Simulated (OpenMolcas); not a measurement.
# A workflow on C2H5FNSi (SMILES C=C[Si](N)F), part 3 of 4

OpenMolcas 26.06. The steps go on from the part before.

## (5) The energy along one coordinate at SC-NEVPT2(3,3)/ANO-RCC-VDZP (DKH2, RICD fitting, pt2 variant SC-NEVPT2) (run 4)

File step4.inp:

```
>>> COPY $CurrDir/step2.RasOrb $Project.RasOrb
>>> ForEach K in (1, 2, 3, 4, 5, 6, 7, 8, 9)

&GATEWAY
  Coord=$CurrDir/point$K.xyz
  Basis=ANO-RCC-VDZP
  Group=NoSym
  RICD

&SEWARD

&RASSCF
  FileOrb=$Project.RasOrb
  Spin=2
  Nactel=3 0 0
  Inactive=22
  Ras2=3
  OrbListing=Nothing

&CASPT2
  SC-NEVPT2
  Frozen=9
>>> EndDo
```

Started as:

```
$ export MOLCAS_MEM=1860
$ pymolcas step4.inp > step4.log
```

Standard output:

```text
--- Start Module: gateway ---

                                              &GATEWAY

                       available to each process: 1.9 GB of memory, 1 thread

++    Symmetry information:
      ---------------------

                    Character Table for C1

                             E
                    a        1  x, y, xy, Rz, z, xz, Ry, yz, Rx, I
--

++    Basis set information:
      ----------------------

      Basis set label: C.ANO-RCC...3S2P1D.

      Electronic valence basis set:
      ------------------
      Associated Effective Charge   6.000000 au
      Associated Actual Charge      6.000000 au
      Nuclear Model: Point charge

      Shell  nPrim  nBasis  Cartesian Spherical Contaminant
         s      14       3        X
         p       9       2        X
         d       4       1                 X

      Basis set label: SI.ANO-RCC...4S3P1D.

      Electronic valence basis set:
      ------------------
      Associated Effective Charge  14.000000 au
      Associated Actual Charge     14.000000 au
      Nuclear Model: Point charge

      Shell  nPrim  nBasis  Cartesian Spherical Contaminant
         s      17       4        X
         p      12       3        X
         d       5       1                 X

      Basis set label: N.ANO-RCC...3S2P1D.

      Electronic valence basis set:
      ------------------
      Associated Effective Charge   7.000000 au
      Associated Actual Charge      7.000000 au
      Nuclear Model: Point charge

      Shell  nPrim  nBasis  Cartesian Spherical Contaminant
         s      14       3        X
         p       9       2        X
         d       4       1                 X

      Basis set label: F.ANO-RCC...3S2P1D.

      Electronic valence basis set:
      ------------------
      Associated Effective Charge   9.000000 au
      Associated Actual Charge      9.000000 au
      Nuclear Model: Point charge

      Shell  nPrim  nBasis  Cartesian Spherical Contaminant
         s      14       3        X
         p       9       2        X
         d       4       1                 X

      Basis set label: H.ANO-RCC...2S1P.

      Electronic valence basis set:
      ------------------
      Associated Effective Charge   1.000000 au
      Associated Actual Charge      1.000000 au
      Nuclear Model: Point charge

      Shell  nPrim  nBasis  Cartesian Spherical Contaminant
         s       8       2        X
         p       4       1        X
--

++    Molecular structure info:
      -------------------------

                    ************************************************
                    **** Cartesian Coordinates / bohr, angstrom ****
                    ************************************************

     Center  Label                x              y              z                     x              y              z
        1      C1              -1.142595       2.057581      -1.615812             -0.604635       1.088825      -0.855051
        2      C2              -1.021463      -0.458778      -1.568758             -0.540535      -0.242775      -0.830151
        3      SI3              1.258558      -2.034479      -0.087305              0.666000      -1.076600      -0.046200
[... 6 lines of this table left out ...]
       10      H10              0.946564       0.610193       3.561945              0.500900       0.322900       1.884900

                    ***************************************
                    *    InterNuclear Distances / bohr    *
                    ***************************************

               1 C1            2 C2            3 SI3           4 N4            5 F5            6 H6
    1 C1       0.000000
    2 C2       2.519713        0.000000
    3 SI3      4.984659        3.142615        0.000000
    4 N4       5.812015        5.176925        3.214322        0.000000
[... 5 lines of this table left out ...]
   10 H10      5.767901        5.598209        4.517594        1.906337        6.252658        7.563444

               7 H7            8 H8            9 H9           10 H10
    7 H7       0.000000
    8 H8       5.799614        0.000000
    9 H9       6.681383        8.714814        0.000000
   10 H10      4.980364        7.368679        3.162763        0.000000

                    *******************************************
                    *    InterNuclear Distances / angstrom    *
                    *******************************************

               1 C1            2 C2            3 SI3           4 N4            5 F5            6 H6
    1 C1       0.000000
    2 C2       1.333374        0.000000
    3 SI3      2.637768        1.663000        0.000000
    4 N4       3.075586        2.739511        1.700946        0.000000
[... 5 lines of this table left out ...]
   10 H10      3.052242        2.962444        2.390608        1.008790        3.308764        4.002402

               7 H7            8 H8            9 H9           10 H10
    7 H7       0.000000
    8 H8       3.069024        0.000000
    9 H9       3.535635        4.611681        0.000000
   10 H10      2.635495        3.899337        1.673662        0.000000

                    **************************************
                    *    Valence Bond Angles / degree    *
                    **************************************
                          Atom centers                 Phi
                      2 C2       1 C1       6 H6       122.09
                      2 C2       1 C1       7 H7       121.57
                      6 H6       1 C1       7 H7       116.34
                      1 C1       2 C2       8 H8       118.81
                      9 H9       4 N4      10 H10      112.38

[... 139 lines left out ...]
                                         RASSCF iterations: Energy and convergence statistics
[... 22 lines left out ...]
      conf/sym  111     Coeff  Weight
[... 24 lines left out ...]
      Final state energy(ies):
[... 104 lines left out ...]
      Spin density orbitals for root   1 are written to the SPDORB.1 file
[... 93 lines left out ...]
      Reference energy:        -522.3354159508
[... 16 lines left out ...]
      Total energy:            -523.0431478261
[... 317 lines left out ...]
      Convergence after 11 iterations
[... 16 lines left out ...]
      Natural orbitals and occupation numbers for root  1
[... 23 lines left out ...]
::    RASSCF root number  1 Total energy:   -522.35899851
[... 113 lines left out ...]
 ###    WARNING: User changed nr of frozen orbitals.                         ###
[... 84 lines left out ...]
      Total energy:            -523.0653738297
[... 15 lines left out ...]
      Reference weight:           0.81531
[... 323 lines left out ...]
      Note: transformation to natural orbitals
[... 12 lines left out ...]
      *                                                    Final results                                                     *
[... 20 lines left out ...]
      Von Neumann Entropy (Root   1) =  0.58876
[... 158 lines left out ...]
      Imaginary shift                            0.00
[... 40 lines left out ...]
      Reference weight:           0.81335
[... 27 lines left out ...]
::    SC-NEVPT2 Root  1     Total energy:   -523.05812000
[... 312 lines left out ...]
      printout of CI-coefficients larger than  0.05 for root  1
[... 13 lines left out ...]
++    Final optimization conditions:
[... 46 lines left out ...]
      Dipole Moment (debye):
[... 146 lines left out ...]
 Compute H0 matrices for state    1
[... 29 lines left out ...]
  FINAL SC-NEVPT2 RESULT:
[... 244 lines left out ...]
      Nuclear repulsion energy =  198.90486023
[... 89 lines left out ...]
      energy=    -522.285805
[... 19 lines left out ...]
      RASSCF energy for state  1                   -522.28580462
[... 113 lines left out ...]
      Natural orbitals for root   1 are written to the RASORB.1 file
[... 92 lines left out ...]
  FINAL PC-NEVPT2 RESULT:
[... 15 lines left out ...]
      Reference energy:        -522.2858046169
[... 310 lines left out ...]
                                         RASSCF iterations: Energy and convergence statistics
[... 22 lines left out ...]
      conf/sym  111     Coeff  Weight
[... 26 lines left out ...]
      Final state energy(ies):
[... 104 lines left out ...]
      Spin density orbitals for root   1 are written to the SPDORB.1 file
[... 93 lines left out ...]
      Reference energy:        -522.2616802757
[... 16 lines left out ...]
      Total energy:            -522.9588613459
[... 317 lines left out ...]
      Convergence after 12 iterations
[... 16 lines left out ...]
      Natural orbitals and occupation numbers for root  1
[... 23 lines left out ...]
::    RASSCF root number  1 Total energy:   -522.26108252
[... 113 lines left out ...]
 ###    WARNING: User changed nr of frozen orbitals.                         ###
[... 84 lines left out ...]
      Total energy:            -522.9532654714
[... 15 lines left out ...]
      Reference weight:           0.81472
[... 323 lines left out ...]
      Note: transformation to natural orbitals
[... 12 lines left out ...]
      *                                                    Final results                                                     *
[... 20 lines left out ...]
      Von Neumann Entropy (Root   1) =  0.81146
[... 158 lines left out ...]
      Imaginary shift                            0.00
[... 40 lines left out ...]
      Reference weight:           0.81499
[... 27 lines left out ...]
::    SC-NEVPT2 Root  1     Total energy:   -522.95243489
[... 312 lines left out ...]
      printout of CI-coefficients larger than  0.05 for root  1
[... 12 lines left out ...]
++    Final optimization conditions:
[... 46 lines left out ...]
      Dipole Moment (debye):
[... 20 lines left out ...]
                C1      C2      SI3     N4      F5      H6      H7      H8      H9      H10
      Total    0.0250  0.9218  0.0001  0.0000  0.0000  0.0218  0.0048  0.0265 -0.0000  0.0000

      Total electronic spin=    1.000000
--

      LoProp population analysis for root number:  1
      -----------------------------------------------

++    LoProp analysis:
      ----------------

++    Static properties:
      ------------------

      LoProp Charges per center

                   C1       C2       SI3      N4       F5       H6       H7       H8       H9       H10
      Nuclear      6.0000   6.0000  14.0000   7.0000   9.0000   1.0000   1.0000   1.0000   1.0000   1.0000
      Electronic  -6.2399  -6.1079 -13.1275  -7.7774  -9.5586  -0.8840  -0.8881  -0.8802  -0.7689  -0.7675

      Total       -0.2399  -0.1079   0.8725  -0.7774  -0.5586   0.1160   0.1119   0.1198   0.2311   0.2325
--

      Natural Bond Order analysis for root number:  1

++    Natural Bond Order analysis
      ---------------------------
      Based on LoProp computed density
      -------------------------------------------------------------------------------------
      Atom A       Atom B       Bond Order
      -------------------------------------------------------------------------------------
      NBO located      0.998 non-bonded electrons on atom C1
      NBO located      0.998 non-bonded electrons on atom C2
      NBO located      0.989 non-bonded electrons on atom SI3
      NBO located      1.000 non-bonded electrons on atom SI3
      NBO located      0.997 non-bonded electrons on atom SI3
      NBO located      0.998 non-bonded electrons on atom SI3
      NBO located      0.999 non-bonded electrons on atom SI3
      NBO located      0.999 non-bonded electrons on atom N4
      NBO located      0.904 non-bonded electrons on atom N4
      NBO located      1.000 non-bonded electrons on atom F5
      NBO located      0.990 non-bonded electrons on atom F5
      NBO located      1.015 non-bonded electrons on atom F5
      The remaining   14.674 electrons are to be considered as diffuse
--

--

      Average orbitals are written to the RASORB file
      Natural orbitals for root   1 are written to the RASORB.1 file
      Spin density orbitals for root   1 are written to the SPDORB.1 file

--- Stop Module: rasscf /rc=_RC_ALL_IS_WELL_ ---
--- Module rasscf spent 2 seconds ---

--- Start Module: caspt2 ---

                                              &CASPT2

                       available to each process: 1.9 GB of memory, 1 thread

 ###############################################################################
 ###    WARNING: User changed nr of frozen orbitals.                         ###
 ###############################################################################

++    Wave function specifications:
      -----------------------------

      Number of closed shell electrons          26
      Number of electrons in active shells       3
      Max number of holes in RAS1 space          0
      Max number of electrons in RAS3 space      0
      Number of inactive orbitals               13
      Number of active orbitals                  3
      Number of secondary orbitals              74
      Spin quantum number                      0.5
      State symmetry                             1
      Number of CSFs                             8
      Number of CASSCF root(s) available         1
      NEVPT2 state passed to geometry opt.       1
      A file JOBMIX will be created
      This is a CASSCF or RASSCF reference function
--

++    Orbital specifications:
      -----------------------

      Symmetry species                           1
                                                 a
      Frozen orbitals                            9
      Inactive orbitals                         13
      Active orbitals                            3
      Secondary orbitals                        74
      Deleted orbitals                           0
      Number of basis functions                 99
--

++    NEVPT2 specifications:
      ----------------------

      Type of calculation                        SS-NEVPT2
      Internal contraction for energies          partially and strongly contracted
                                                 (PC-NEVPT2 and SC-NEVPT2)
      Denominator threshold for SC-NEVPT2        1.00E-09
      Fock operator                              state-specific
      0th-order Hamiltonian                      DYALL
      IPEA shift                                 0.00
      Real shift                                 0.00
      Imaginary shift                            0.00
      The input orbitals will be transformed to quasi-canonical
--

--------------------------------------------------------------------------------
 Estimated memory requirements:
  POLY3 :                   250248
  RHS:                      787450
  SIGMA :                   755050
  PRPCTL:                        0
 Available workspace:    232482938

++ NEVPT2 computation for group   1

********************************************************************************
 Multi-State initialization phase begins for group   1
--------------------------------------------------------------------------------
********************************************************************************
 Compute H0 matrices for state    1
--------------------------------------------------------------------------------
--------------------------------------------------------------------------------
 H0 matrices have been computed.

********************************************************************************
  NEVPT2 EQUATION SOLUTION
--------------------------------------------------------------------------------

  Total nr of NEVPT2 parameters:
   Before reduction:      759483
   After  reduction:      747395

 Variance of |WF0>:       2.5868566179
-----------------------------------------------------------------------------------------------------------------------------

  FINAL PC-NEVPT2 RESULT:

      Reference energy:        -522.2619364206
      E2 (Non-variational):      -0.6900541586
      E2 (Variational):          -0.6900541586
      Total energy:            -522.9519905792
      Residual norm:              0.0000000000
      Reference weight:           0.81511

      Contributions to the PC-NEVPT2 correlation energy
      Active & Virtual Only:         -0.0070575995
      One Inactive Excited:          -0.0590792313
      Two Inactive Excited:          -0.6239173278

  FINAL SC-NEVPT2 RESULT:

      Reference energy:        -522.2619364206
      E2 (Non-variational):      -0.6900356221
      E2 (Variational):          -0.6900356221
      Total energy:            -522.9519720427
      Residual norm:              0.0000000000
      Reference weight:           0.81514

      Contributions to the SC-NEVPT2 correlation energy
      Active & Virtual only:         -0.0070575918
      One Inactive Excited:          -0.0590614171
      Two Inactive Excited:          -0.6239166131

   (Skip denominator check etc. with SC-NEVPT2 wavefunction)

   (Skipping property calculation,
    use PROP keyword to activate)
--

  Total SC-NEVPT2 energies:
::    SC-NEVPT2 Root  1     Total energy:   -522.95197204

  A NEW JOBIPH FILE NAMED 'JOBMIX' IS PREPARED.
********************************************************************************
--- Stop Module: caspt2 /rc=_RC_ALL_IS_WELL_ ---

>>> END FOREACH

.##################.
.# Happy landing! #.
.##################.

    Timing: Wall=54.23 User=50.31 System=3.74
```

It took 55 s on 1 thread of Intel Xeon 6975P-C (Granite Rapids), shared host; peak memory 0.084 GiB.

The scan, from its lowest point:

| Si3–C2 (Å) | energy (kJ/mol) |
| --- | --- |
| 1.663 | 56.4 |
| 1.847 | 0.0 |
| 2.032 | 17.1 |
| 2.309 | 92.9 |
| 2.678 | 200.6 |
| 3.140 | 277.7 |
| 3.694 | 292.7 |
| 4.433 | 294.6 |
| 5.542 | 295.8 |

(Continued in part 4 of 4.)
